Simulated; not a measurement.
**Mn3O: what a guessed cell relaxes into**

The task: take a trial cell of Mn3O to zero force and stress.

Computed with an electronic-structure code (DFT PBE, scalar-relativistic, plane waves, PAW, unless a step's input says otherwise).

## (1) The system as given

The structure is cubic, space group Im-3m (No. 229). Conventional cell: a = 4.600 Å, b = 4.600 Å, c = 4.600 Å, α = 90.00°, β = 90.00°, γ = 90.00°. Mn (site symmetry 4/mmm) is surrounded by 4 Mn at 2.30 Å and 2 O at 2.30 Å. O (site symmetry m-3m) is surrounded by 6 Mn at 2.30 Å.

Structure file:

```cif
data_structure
_symmetry_space_group_name_H-M 'Im-3m'
_symmetry_Int_Tables_number 229
_cell_length_a 4.5996
_cell_length_b 4.5996
_cell_length_c 4.5996
_cell_angle_alpha 90.000
_cell_angle_beta 90.000
_cell_angle_gamma 90.000
_cell_volume 97.31
loop_
_atom_site_label
_atom_site_type_symbol
_atom_site_symmetry_multiplicity
_atom_site_Wyckoff_symbol
_atom_site_fract_x
_atom_site_fract_y
_atom_site_fract_z
_atom_site_occupancy
Mn1 Mn 6 b 0.50000 0.00000 0.00000 1
O1 O 2 a 0.00000 0.00000 0.00000 1
```

Recipe of the guess: species swapped into a database cell of Sb3Au (Im-3m, No. 229), with Mn on the Sb sites and O on the Au sites. The dimensions are guesses.

## (2) Probe: one point on a coarse mesh

Input file input.yaml:

```yaml
crystal:
  lattice:
    - [-2.29977839, 2.29977839, 2.29977839]
    - [2.29977839, -2.29977839, 2.29977839]
    - [2.29977839, 2.29977839, -2.29977839]
  atoms:
    - { symbol: Mn, position: [0.0, 0.5, 0.5], spin: 4.0 }
    - { symbol: Mn, position: [0.5, 0.0, 0.5], spin: -4.0 }
    - { symbol: Mn, position: [0.5, 0.5, 0.0], spin: 4.0 }
    - { symbol: O, position: [0.0, 0.0, 0.0] }
basis:
  ecutwfc: 420
kpoints:
  mp_grid: { grid: [6, 6, 6] }
hamiltonian:
  xc: pbe
scf:
  occupations: { method: gaussian, width: 0.1 }
  lower_state_search: "off"
output:
  forces: true
  stress: true
  eigenvalues: true
  populations: true
magnetization:
  spin_polarized: true
```

Launch:

```
dft run input.yaml --threads 1 --pin off --max-ram 2048MiB --backend cpu --events-out ev --progress --plain --runs-dir out
```

Standard output:

```text
[... 47 lines left out ...]
SCF 1 converged in 17 iterations: F = -12259.394450 eV  dr2 = 8.97e-9
SCF converged after 17 iterations
Magnetization: 2.7463 μB (26.8731 up, 24.1269 down)
Absolute magnetization: 8.1491 μB (∫|ρ↑−ρ↓|, with the PAW one-centre terms)
Spin contamination: 2.1539 ħ² per cell (⟨S²⟩ above its minimum at these occupations)
Per-site moments (μB) at R_I (Å): [(2.4397112328191315, 0.9486585858750001), (-2.384286284628975, 0.9486585858750001), (2.43971123281913, 0.9486585858750001), (0.019993422119901797, 0.9486585858750001)]
Free energy (F): -12259.394450 eV
Harris-Foulkes:  -12259.394450 eV  (|F-HF|=6.82e-9)
Internal energy: -12259.361499 eV  (E = F + TS)
E sigma→0 (E₀):  -12259.377974 eV
Entropy (-TS):   -0.032951 eV (-8.238 meV/atom)
Fermi energy:    14.673362 eV
--- Per-component energies (eV) ---
  E_band       = -700.119892
  E_kinetic    = 1089.789854
  E_local      = -6094.164561  (includes V_loc(G=0)·N_el)
  E_nonlocal   = 784.072345
  E_hartree    = 2495.290875
  E_xc         = -412.654304
  E_vxc        = -527.793455  (∫ρ·V_xc dr)
  E_paw        = -4064.227829  (= ΣΔE_a)
  E_vpaw       = -942.609419  (= ΣTr[D̂ρ^β])
  E_aug_tail   = 0.002233  (compensation charges beyond the density's cutoff)
  E_ewald      = -6057.470112
  E_smearing   = -0.032951  (= −TS)
  E_closure    = 0.000000  (closes the sum)
  Σ components = -12259.394450   (vs F -12259.394450, Δ=0.00e0)
--- Forces (eV/Å), atoms counted from 1 ---
  atom   1  Mn     0.00000000     0.00000000     0.00000000
  atom   2  Mn    -0.00000000     0.00000000     0.00000000
  atom   3  Mn     0.00000000     0.00000000     0.00000000
  atom   4  O     -0.00000000    -0.00000000     0.00000000
  max |Σ_I F_I| component: 7.09e-29 eV/Å
--- Stress (GPa, compression-positive) ---
       -6.046207      -0.000000       0.000000
        0.000000       9.530643       0.000000
        0.000000      -0.000000      -6.046207
  P = ⅓ Tr σ = -0.8539 GPa (-8.539 kbar)
--- Band table (eV; the first three rows and the last of 60) ---
  k-point 0 ↑: bands = ["-65.7802", "-65.6571", "-63.4499", "-34.7285", "-34.7016", "-34.7016", "-34.5117", "-34.5117", "-33.9615", "-32.2258", "-32.2258", "-32.2078", "-4.3553", "8.9144", "10.2916", "10.4075", "10.4075", "10.4435", "10.4435", "10.4913", "10.9772", "11.3426", "13.6216", "13.7312", "14.2494", "14.2494", "14.4343", "15.8432", "15.8432", "15.8624", "16.1955", "17.2692", "20.3853", "20.7827", "20.7827", "26.0378", "26.1181", "26.1181"]
  k-point 1 ↑: bands = ["-65.7718", "-65.6651", "-63.4504", "-34.7007", "-34.7007", "-34.6787", "-34.5132", "-34.4976", "-34.0146", "-32.2446", "-32.2261", "-32.2083", "-4.2993", "8.6487", "9.7971", "10.0640", "10.1327", "10.6681", "11.1637", "11.2085", "11.2487", "11.5723", "13.5250", "13.8530", "14.0189", "14.0804", "14.5970", "15.5782", "15.8734", "16.0678", "16.1045", "16.5701", "19.1690", "20.2946", "21.3771", "25.2060", "25.2598", "26.6402"]
  k-point 2 ↑: bands = ["-65.7489", "-65.6874", "-63.4513", "-34.6994", "-34.6988", "-34.5414", "-34.5160", "-34.4680", "-34.1581", "-32.2830", "-32.2266", "-32.2093", "-4.1860", "8.1453", "9.3784", "9.5883", "10.8480", "11.2859", "11.4804", "11.9293", "12.0822", "12.2257", "13.1027", "13.4437", "13.4786", "13.8072", "14.4501", "15.4685", "15.5032", "15.8179", "15.9465", "16.4487", "17.7124", "19.5868", "22.6142", "23.9075", "24.7918", "26.1391"]
  k-point 29 ↓: bands = ["-66.1647", "-62.9994", "-62.8749", "-35.0381", "-34.9239", "-34.9239", "-32.1286", "-31.8630", "-31.8630", "-31.6968", "-31.6968", "-31.3000", "-4.1344", "9.4535", "9.4535", "9.5097", "10.9622", "11.0856", "11.7336", "11.9998", "11.9998", "12.4349", "14.0951", "14.8900", "14.8900", "16.0985", "16.1420", "16.2258", "16.3998", "17.2107", "17.2107", "17.5900", "17.5900", "17.9132", "20.0710", "20.5866", "27.1902", "27.4964"]
--- Löwdin populations: 4 sites ---
  site symbol       q [e]    m [muB]
     0     Mn     14.6224     2.7110
     1     Mn     14.5586    -2.6875
     2     Mn     14.6224     2.7110
     3      O      6.8117     0.0274
  spilling = 0.007547 (of n_electrons = 51.000000)
```

Wall time 8.5 s (1 thread of Intel Xeon Platinum 8488C (Sapphire Rapids), shared host); peak memory 0.42 GiB.

By site:

```tsv
atom	moment in the atom's sphere (μB)	Löwdin electrons
Mn1	2.44	14.62
Mn2	-2.38	14.56
Mn3	2.44	14.62
O4	0.02	6.81
```

The Löwdin counts miss 0.38 of the 51 electrons, which the atomic orbitals do not span, so they are no charges.

Read-out: pressure -0.9 GPa, largest force 0.00 eV/Å, gap on this mesh none (metal). The coarse relaxation is skipped.

## (3) Full relaxation

Input file input.yaml:

```yaml
crystal:
  lattice:
    - [-2.29977839, 2.29977839, 2.29977839]
    - [2.29977839, -2.29977839, 2.29977839]
    - [2.29977839, 2.29977839, -2.29977839]
  atoms:
    - { symbol: Mn, position: [0.0, 0.5, 0.5], spin: 2.68 }
    - { symbol: Mn, position: [0.5, 0.0, 0.5], spin: -2.62 }
    - { symbol: Mn, position: [0.5, 0.5, 0.0], spin: 2.68 }
    - { symbol: O, position: [0.0, 0.0, 0.0] }
basis:
  ecutwfc: 420
kpoints:
  mp_grid: { grid: [14, 14, 14] }
hamiltonian:
  xc: pbe
scf:
  occupations: { method: gaussian, width: 0.1 }
output:
  forces: true
  stress: true
  eigenvalues: true
  populations: true
magnetization:
  spin_polarized: true
relax:
  adjacent_minimum: "off"
  f_tol: 0.01
  max_steps: 80
  cell: { stress_tol: 0.05 }
```

Launch:

```
dft run input.yaml --threads 1 --pin off --max-ram 2048MiB --backend cpu --events-out ev --progress --plain --runs-dir out
```

Standard output:

```text
Warning: RAYON_NUM_THREADS=1 ignored (pool sized by the plan → 1); use --threads N
Engine: dft, x86_64-unknown-linux-gnu
Pseudopotentials: kind: paw
Pseudopotential: Mn, paw, valence charge 15, recommended cutoff 420 eV (normal), Mn.paw
Pseudopotential: O, paw, valence charge 6, recommended cutoff 420 eV (normal), O.paw
Functional definition: PBE
  parameter kappa = 0.804
  parameter beta = 0.06672455060314922
  exchange = pbe_x(kappa = kappa, mu = beta*pi^2/3)
  correlation = pbe_c(beta = beta)
Crystal: 4 atoms, lattice volume = 48.654 Å³
Basis set: ecut = 420 eV, 959 PW (Γ), exchange–correlation on 54×54×54 points (8 copies of the dense FFT grid, shifted against one another)
Bands: 36, of which v1, the nominal top of the filled ones, is band 26 counted from 1 (25 counted from 0)
Symmetry: 16 space group operations
Space group: I4/mmm (ITA 139), of the structure as read, at distance tolerance 3.7e-5 Å
Magnetic group: BNS 139.531 (UNI 1191), of the structure as read, at distance tolerance 3.7e-5 Å
k-points: 244 of 2744
Non-local potential: Mn, projectors of the file, l = 0: 3, l = 1: 2, l = 2: 3, l = 3: 1
Non-local potential: O, projectors of the file, l = 0: 2, l = 1: 2, l = 2: 1
PAW form: soft (Blöchl's): semilocal exchange-correlation on the pseudo side does not see the compensation charge
PAW one-centre angular grid: Mn, 590 points (default); XC on 64 Gauss nodes
PAW one-centre angular grid: O, 110 points (default); XC on 64 Gauss nodes
Initial density: superposition of atomic densities (chi_scale 0.1, normalization cell, long waves kept (reshape's long-wave potential 0.01 eV rms))
Starting moments: Σ|m| = 7.98 μB on 3 of 4 sites
Initial wavefunctions: pseudopotential atomic-orbital guess
Functional: x = pbe(κ = 0.804, μ = 0.2195149727645171), c = pbe(β = 0.06672455060314922)
SCF iter   1: F=—  HF=-12259.674086 eV  |F-HF|=—  |Δ(HF+E_count)|=         —  Δρ=1.32e-1 (↑1.32e-1 ↓1.27e-1)  dr2=4.23e1  dr2_m=2.97e-1  M=2.564 μB ∫|m|=8.004 μB  β_m=0.30  ethr=3.10e-3  ⟨swp⟩=4.6  Hψ=56818  notcnv=0  defer=24
Mixer restart at iter 1: flushing history
preconditioner: auto → Kerker (q_TF=auto, 2.750 Å⁻¹)  [metal: Δε(μ)=0.000 eV  Ē_g=6.515 eV  σ=0.100 eV  W_gap=0.00  n_scr=18 (ndim 8)  ℏωp=27.7 eV  f_vac=0.000  D(μ)=5.63/eV (n_scr^D=78)]
spin=Collinear: Kerker preconditioning applied to the charge; magnetization (m = ρ↑ − ρ↓) channel mixes plain (no charge-response kernel on spin).
SCF iter   2: F=—  HF=-12258.579098 eV  |F-HF|=—  |Δ(HF+E_count)|=    1.09e0  Δρ=3.83e-2 (↑3.64e-2 ↓3.83e-2)  dr2=4.11e0  dr2_m=1.00e-1  M=2.602 μB ∫|m|=7.929 μB  β_m=0.35  ethr=3.10e-3  ⟨swp⟩=3.3  Hψ=35515  notcnv=0  defer=1004
SCF iter   3: F=—  HF=-12259.186179 eV  |F-HF|=—  |Δ(HF+E_count)|=   6.07e-1  Δρ=2.40e-2 (↑2.23e-2 ↓2.40e-2)  dr2=1.37e0  dr2_m=4.06e-2  M=2.602 μB ∫|m|=7.945 μB  β_m=0.64  ethr=3.10e-3  ⟨swp⟩=2.0  Hψ=25782  notcnv=0  defer=970
SCF iter   4: F=—  HF=-12259.435202 eV  |F-HF|=—  |Δ(HF+E_count)|=   2.49e-1  Δρ=1.27e-2 (↑1.24e-2 ↓1.27e-2)  dr2=1.59e-1  dr2_m=1.35e-2  M=2.570 μB ∫|m|=7.913 μB  β_m=0.58  ethr=2.68e-3  ⟨swp⟩=2.3  Hψ=29543  notcnv=0  defer=991
SCF iter   5: F=—  HF=-12259.330421 eV  |F-HF|=—  |Δ(HF+E_count)|=         —  Δρ=6.74e-3 (↑6.74e-3 ↓4.81e-3)  dr2=2.08e-2  dr2_m=3.62e-3  M=2.545 μB ∫|m|=7.954 μB  β_m=0.58  ethr=3.12e-4  ⟨swp⟩=2.3  Hψ=30355  notcnv=0  defer=996
Mixer restart at iter 5: flushing history
SCF iter   6: F=—  HF=-12259.381274 eV  |F-HF|=—  |Δ(HF+E_count)|=   5.09e-2  Δρ=3.26e-3 (↑3.19e-3 ↓3.26e-3)  dr2=6.08e-3  dr2_m=1.09e-3  M=2.574 μB ∫|m|=8.003 μB  β_m=0.79  ethr=4.09e-5  ⟨swp⟩=2.4  Hψ=28323  notcnv=0  defer=998
SCF iter   7: F=—  HF=-12259.403703 eV  |F-HF|=—  |Δ(HF+E_count)|=   2.24e-2  Δρ=1.89e-3 (↑1.86e-3 ↓1.89e-3)  dr2=4.20e-3  dr2_m=2.95e-4  M=2.577 μB ∫|m|=8.030 μB  β_m=0.90  ethr=1.19e-5  ⟨swp⟩=2.2  Hψ=28517  notcnv=0  defer=999
SCF iter   8: F=—  HF=-12259.405193 eV  |F-HF|=—  |Δ(HF+E_count)|=   1.49e-3  Δρ=3.56e-3 (↑3.56e-3 ↓1.01e-3)  dr2=3.56e-3  dr2_m=1.80e-3  M=2.623 μB ∫|m|=8.098 μB  β_m=0.84  ethr=8.23e-6  ⟨swp⟩=2.0  Hψ=32076  notcnv=0  defer=999
SCF iter   9: F=—  HF=-12259.404792 eV  |F-HF|=—  |Δ(HF+E_count)|=   4.01e-4  Δρ=1.57e-3 (↑1.57e-3 ↓4.00e-4)  dr2=6.01e-4  dr2_m=3.76e-4  M=2.613 μB ∫|m|=8.092 μB  β_m=0.92  ethr=6.98e-6  ⟨swp⟩=2.4  Hψ=22854  notcnv=0  defer=999
SCF iter  10: F=—  HF=-12259.404623 eV  |F-HF|=—  |Δ(HF+E_count)|=   1.69e-4  Δρ=2.74e-4 (↑2.53e-4 ↓2.74e-4)  dr2=9.36e-5  dr2_m=4.33e-6  M=2.606 μB ∫|m|=8.083 μB  β_m=0.76  ethr=1.18e-6  ⟨swp⟩=2.3  Hψ=25325  notcnv=0  defer=998
SCF iter  11: F=—  HF=-12259.404606 eV  |F-HF|=—  |Δ(HF+E_count)|=   1.70e-5  Δρ=7.03e-5 (↑5.14e-5 ↓7.03e-5)  dr2=2.73e-6  dr2_m=9.02e-7  M=2.607 μB ∫|m|=8.083 μB  β_m=0.74  ethr=1.84e-7  ⟨swp⟩=2.0  Hψ=21545  notcnv=0  defer=998
SCF iter  12: F=—  HF=-12259.404606 eV  |F-HF|=—  |Δ(HF+E_count)|=   4.49e-9  Δρ=2.98e-5 (↑2.55e-5 ↓2.98e-5)  dr2=7.01e-7  dr2_m=1.86e-7  M=2.607 μB ∫|m|=8.084 μB  β_m=0.87  ethr=5.35e-9  ⟨swp⟩=2.1  Hψ=22073  notcnv=0  defer=998
SCF iter  13: F=—  HF=-12259.404607 eV  |F-HF|=—  |Δ(HF+E_count)|=   3.99e-7  Δρ=4.56e-5 (↑1.42e-5 ↓4.56e-5)  dr2=6.27e-7  dr2_m=2.76e-7  M=2.608 μB ∫|m|=8.084 μB  β_m=0.82  ethr=1.37e-9  ⟨swp⟩=2.0  Hψ=29377  notcnv=0  defer=998
SCF iter  14: F=—  HF=-12259.404607 eV  |F-HF|=—  |Δ(HF+E_count)|=   8.07e-8  Δρ=9.99e-6 (↑9.99e-6 ↓8.89e-6)  dr2=1.89e-8  dr2_m=3.16e-8  M=2.608 μB ∫|m|=8.084 μB  β_m=0.91  ethr=1.23e-9  ⟨swp⟩=2.0  Hψ=27070  notcnv=0  defer=998
SCF iter  15: F=—  HF=-12259.404607 eV  |F-HF|=—  |Δ(HF+E_count)|=  3.60e-10  Δρ=3.65e-6 (↑3.65e-6 ↓1.85e-6)  dr2=1.57e-8  dr2_m=4.56e-10  M=2.608 μB ∫|m|=8.085 μB  β_m=0.86  ethr=3.70e-11  ⟨swp⟩=2.3  Hψ=26900  notcnv=0  defer=998
SCF iter  16: F=-12259.404607 eV  HF=-12259.404607 eV  |F-HF|=1.71e-8  |Δ(HF+E_count)|=  4.84e-10  Δρ=3.51e-6 (↑3.51e-6 ↓2.42e-6)  dr2=1.86e-8  dr2_m=4.17e-10  M=2.608 μB ∫|m|=8.084 μB  ethr=3.09e-11  ⟨swp⟩=7.5  Hψ=65696  notcnv=0
SCF 1 converged in 16 iterations: F = -12259.404607 eV  dr2 = 1.86e-8
relax step   1: F+E_penalty+E_count = -12259.40460663 eV  Δ(F+E_penalty+E_count) = +0.000e0 eV  max|allowed force component| = 5.581e-29 eV/Å  Δτ_max = 0.0000 Å  P = -1.168 GPa  Ω = 48.654 Å³  (16 SCF iters, dr2 threshold 1.00e-7 eV, accepted)
[... from here on, the SCF cycles and remarks between the steps are left out ...]
relax step   2: F+E_penalty+E_count = -12259.46958129 eV  Δ(F+E_penalty+E_count) = -6.497e-2 eV  max|allowed force component| = 2.670e-28 eV/Å  Δτ_max = 0.0000 Å  P = -0.499 GPa  Ω = 48.407 Å³  energy of the carried Pulay correction = +4.740e-4 eV  (10 SCF iters, dr2 threshold 4.00e-7 eV, accepted)
relax step   3: F+E_penalty+E_count = -12259.59469384 eV  Δ(F+E_penalty+E_count) = -1.251e-1 eV  max|allowed force component| = 6.018e-28 eV/Å  Δτ_max = 0.0000 Å  P = -0.272 GPa  Ω = 48.682 Å³  energy of the carried Pulay correction = +6.828e-5 eV  (11 SCF iters, dr2 threshold 4.00e-7 eV, accepted)
relax step   4: F+E_penalty+E_count = -12259.60042432 eV  Δ(F+E_penalty+E_count) = -5.730e-3 eV  max|allowed force component| = 6.488e-29 eV/Å  Δτ_max = 0.0000 Å  P = +0.188 GPa  Ω = 48.480 Å³  energy of the carried Pulay correction = +4.623e-4 eV  (11 SCF iters, dr2 threshold 4.00e-7 eV, accepted)
relax step   5: F+E_penalty+E_count = -12259.60064687 eV  Δ(F+E_penalty+E_count) = -2.226e-4 eV  max|allowed force component| = 5.384e-29 eV/Å  Δτ_max = 0.0000 Å  P = +0.026 GPa  Ω = 48.566 Å³  energy of the carried Pulay correction = +3.010e-4 eV  (8 SCF iters, dr2 threshold 4.00e-7 eV, accepted)
relax step   6: F+E_penalty+E_count = -12259.60606454 eV  Δ(F+E_penalty+E_count) = -5.418e-3 eV  max|allowed force component| = 5.382e-29 eV/Å  Δτ_max = 0.0000 Å  P = +0.204 GPa  Ω = 48.566 Å³  stress off target by 6.39e-1 GPa  SCF on the basis re-selected at this cell (its energy is not comparable with the rows above)  (14 SCF iters)
relax step   7: F+E_penalty+E_count = -12259.60607624 eV  Δ(F+E_penalty+E_count) = -1.170e-5 eV  max|allowed force component| = 5.258e-29 eV/Å  Δτ_max = 0.0000 Å  P = -0.012 GPa  Ω = 48.751 Å³  energy of the carried Pulay correction = -3.436e-4 eV  (8 SCF iters, dr2 threshold 4.00e-7 eV, accepted)
relax step   8: F+E_penalty+E_count = -12259.60642460 eV  Δ(F+E_penalty+E_count) = -3.484e-4 eV  max|allowed force component| = 5.290e-29 eV/Å  Δτ_max = 0.0000 Å  P = -0.000 GPa  Ω = 48.751 Å³  stress off target by 3.02e-2 GPa  SCF on the basis re-selected at this cell (its energy is not comparable with the rows above)  (8 SCF iters)
basis re-selected at this cell: Δ(F+E_penalty+E_count) = -3.484e-4 eV, ΔP = +0.011 GPa vs the last step (what re-selecting the basis moved, of the pressure what is left beyond the Pulay correction that the steps carried, after the strain that the cell walked since its last selection, with what the two solves' SCF thresholds leave and, on support functions, any second-order correction that the steps lacked; it is no measure of the basis error at this ecutwfc). This SCF's stress stands 3.02e-2 GPa from its target on what of the cell is left free (relax.cell.stress_tol is 5.00e-2 GPa) and its largest allowed force component is 5.29e-29 eV/Å (relax.f_tol is 1.00e-2 eV/Å): within both
SCF converged after 8 iterations
Magnetization: 3.0792 μB (27.0396 up, 23.9604 down)
Absolute magnetization: 7.9699 μB (∫|ρ↑−ρ↓|, with the PAW one-centre terms)
Spin contamination: 1.8519 ħ² per cell (⟨S²⟩ above its minimum at these occupations)
Per-site moments (μB) at R_I (Å): [(2.42218205775781, 0.9152884679527195), (-2.1172203463748733, 0.9152884679527195), (2.4221820577578117, 0.9152884679527196), (0.07401019342707373, 0.9152884679527196)]
Free energy (F): -12259.606425 eV
Harris-Foulkes:  -12259.606425 eV  (|F-HF|=0.00e0)
Internal energy: -12259.584315 eV  (E = F + TS)
E sigma→0 (E₀):  -12259.595370 eV
Entropy (-TS):   -0.022110 eV (-5.527 meV/atom)
Fermi energy:    14.695350 eV
--- Per-component energies (eV) ---
  E_band       = -705.087254
  E_kinetic    = 1090.539108
  E_local      = -6143.285794  (includes V_loc(G=0)·N_el)
  E_nonlocal   = 783.088616
  E_hartree    = 2517.259907
  E_xc         = -413.019803
  E_vxc        = -528.280122  (∫ρ·V_xc dr)
  E_paw        = -4063.681085  (= ΣΔE_a)
  E_vpaw       = -941.671193  (= ΣTr[D̂ρ^β])
  E_aug_tail   = 0.002283  (compensation charges beyond the density's cutoff)
  E_ewald      = -6030.487547
  E_smearing   = -0.022110  (= −TS)
  E_closure    = -0.000000  (closes the sum)
  Σ components = -12259.606425   (vs F -12259.606425, Δ=0.00e0)
--- Forces (eV/Å), atoms counted from 1 ---
  atom   1  Mn     0.00000000     0.00000000    -0.00000000
  atom   2  Mn     0.00000000     0.00000000     0.00000000
  atom   3  Mn     0.00000000    -0.00000000     0.00000000
  atom   4  O     -0.00000000     0.00000000     0.00000000
  max |Σ_I F_I| component: 6.65e-29 eV/Å
--- Stress (GPa, compression-positive) ---
       -0.015461       0.000000       0.000000
        0.000000       0.030212      -0.000000
        0.000000      -0.000000      -0.015461
  P = ⅓ Tr σ = -0.0002 GPa (-0.002 kbar)
--- Band table (eV; the first three rows and the last of 488) ---
  k-point 0 ↑: bands = ["-65.9376", "-65.8762", "-63.5437", "-34.8709", "-34.8709", "-34.7843", "-34.6884", "-34.6884", "-34.4027", "-32.3049", "-32.3049", "-32.2565", "-4.5015", "8.8674", "10.2104", "10.2104", "10.2450", "10.3788", "10.3788", "10.3908", "11.0362", "11.0930", "13.5783", "13.5912", "13.5912", "13.8051", "14.2040", "15.8352", "15.9122", "15.9122", "16.2940", "17.1936", "19.9535", "21.0437", "21.0437", "25.6110"]
[... 3 lines left out ...]
--- Relaxed structure (6 steps of the walk, 6 accepted, 2 SCFs on fresh bases) ---
  F+E_penalty+E_count = -12259.60642460 eV   max|allowed force component| = 5.290e-29 eV/Å   (the final SCF, on the basis selected at the relaxed cell)
  cell:  # Å, volume = 48.7507 Å³
    - [-2.2188811344308355, 2.4754440216387397, 2.2188811344308355]
    - [2.2188811344308355, -2.4754440216387397, 2.2188811344308355]
    - [2.2188811344308355, 2.4754440216387397, -2.2188811344308355]
  atoms:
    - { symbol: Mn, position: [-2.9358720589214175e-35, 0.5, 0.5] }
    - { symbol: Mn, position: [0.5, 9.806948153743266e-35, 0.5] }
    - { symbol: Mn, position: [0.5, 0.5, 5.163307610298807e-35] }
    - { symbol: O, position: [-5.0448901046574224e-36, -4.6513171177692544e-36, -4.758655205102391e-36] }
--- Löwdin populations: 4 sites ---
  site symbol       q [e]    m [muB]
     0     Mn     14.5784     2.7261
     1     Mn     14.6443    -2.4551
     2     Mn     14.5784     2.7261
     3      O      6.8114     0.0852
  spilling = 0.007598 (of n_electrons = 51.000000)
```

Run time: 7 min. Hardware: 1 thread of Intel Xeon Platinum 8488C (Sapphire Rapids), shared host; peak memory 0.89 GiB.

The steps of the relaxation:

```csv
step,E - E(step 1) (eV/cell),largest force component (eV/Å),pressure (GPa),volume (Å³)
1,0.0000,0.0000,-1.17,48.65
2,-0.0650,0.0000,-0.50,48.41
3,-0.1901,0.0000,-0.27,48.68
4,-0.1958,0.0000,0.19,48.48
5,-0.1960,0.0000,0.03,48.57
6,-0.2015,0.0000,0.20,48.57
7,-0.2015,0.0000,-0.01,48.75
8,-0.2018,0.0000,0.00,48.75
```

Step 1 is the start. Steps 6, 8 each repeat the geometry before them on a plane-wave basis chosen anew, so the energy can jump there without any move.

Lengths and angles in the start's conventional setting:

|  | before | after | change |
| --- | --- | --- | --- |
| a (Å) | 4.600 | 4.438 | -3.5 % |
| b (Å) | 4.600 | 4.951 | +7.6 % |
| c (Å) | 4.600 | 4.438 | -3.5 % |
| volume (Å³/atom) | 12.16 | 12.19 | +0.2 % |
| shortest distance (Å) | 2.300 | 2.219 | -3.5 % |
| space group (0.01 Å) | Im-3m | I4/mmm | changed |

Per atom:

```tsv
atom	moment in the atom's sphere (μB)	Löwdin electrons
Mn1	2.42	14.58
Mn2	-2.12	14.64
Mn3	2.42	14.58
O4	0.07	6.81
```

The Löwdin counts miss 0.39 of the 51 electrons, which the atomic orbitals do not span, so they are no charges.

(Continued in part 2 of 2.)
